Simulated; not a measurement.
# SrTl2: the cost of one run

Computed with an electronic-structure code (DFT PBE, scalar-relativistic, plane waves, PAW, unless a step's input says otherwise).

**1. Starting point**

It takes space group P6_3/mmc (No. 194, hexagonal). The conventional cell has a = 5.074 Å, b = 5.074 Å, c = 8.217 Å, α = 90.00°, β = 90.00°, γ = 120.00°. Sr (site symmetry -6m2) is surrounded by 12 Tl at 3.37 to 3.82 Å. Tl (site symmetry 3m) has 4 Tl at 3.03 to 3.32 Å and 3 Sr at 3.37 Å as nearest neighbours.

Structure file:

```
Sr Tl
1.0
     5.07400    0.00000    0.00000
    -2.53700    4.39421    0.00000
     0.00000    0.00000    8.21700
Sr Tl
2 4
Direct
  0.00000 0.00000 0.25000
  0.00000 0.00000 0.75000
  0.33333 0.66667 0.45200
  0.66667 0.33333 0.95200
  0.33333 0.66667 0.04800
  0.66667 0.33333 0.54800
```

This is candidate A: structure reported for this formula (P6_3/mmc, No. 194).

(A quick probe on a coarse mesh, which set the mesh and smearing, is not shown.)

**3. The relaxation (candidate A)**

Input file input.yaml:

```yaml
crystal:
  lattice:
    - [5.0739987448, 0.0, 0.0]
    - [-2.5369993724, 4.3942118118, 0.0]
    - [0.0, 0.0, 8.217]
  atoms:
    - { symbol: Sr, position: [0.0, 0.0, 0.25] }
    - { symbol: Sr, position: [0.0, 0.0, 0.75] }
    - { symbol: Tl, position: [0.3333333333, 0.6666666667, 0.452] }
    - { symbol: Tl, position: [0.6666666667, 0.3333333333, 0.952] }
    - { symbol: Tl, position: [0.3333333333, 0.6666666667, 0.048] }
    - { symbol: Tl, position: [0.6666666667, 0.3333333333, 0.548] }
basis:
  ecutwfc: 420
kpoints:
  mp_grid: { grid: [12, 12, 6] }
hamiltonian:
  xc: pbe
scf:
  occupations: { method: gaussian, width: 0.1 }
output:
  forces: true
  stress: true
  eigenvalues: true
  write_density: true
  write_potential: true
  elf: true
  volumetric_format: npy
relax:
  adjacent_minimum: "off"
  f_tol: 0.01
  max_steps: 80
  cell: { stress_tol: 0.05 }
```

Command:

```
$ dft run input.yaml --threads 1 --pin off --max-ram 2560MiB --backend cpu --events-out ev --progress --plain --runs-dir out
```

What time and memory should one allow on 1 thread of Intel Xeon Platinum 8259CL at 2.50GHz (Skylake/Cascade Lake), shared host?

About 3.5 min, with a peak of 0.79 GiB.
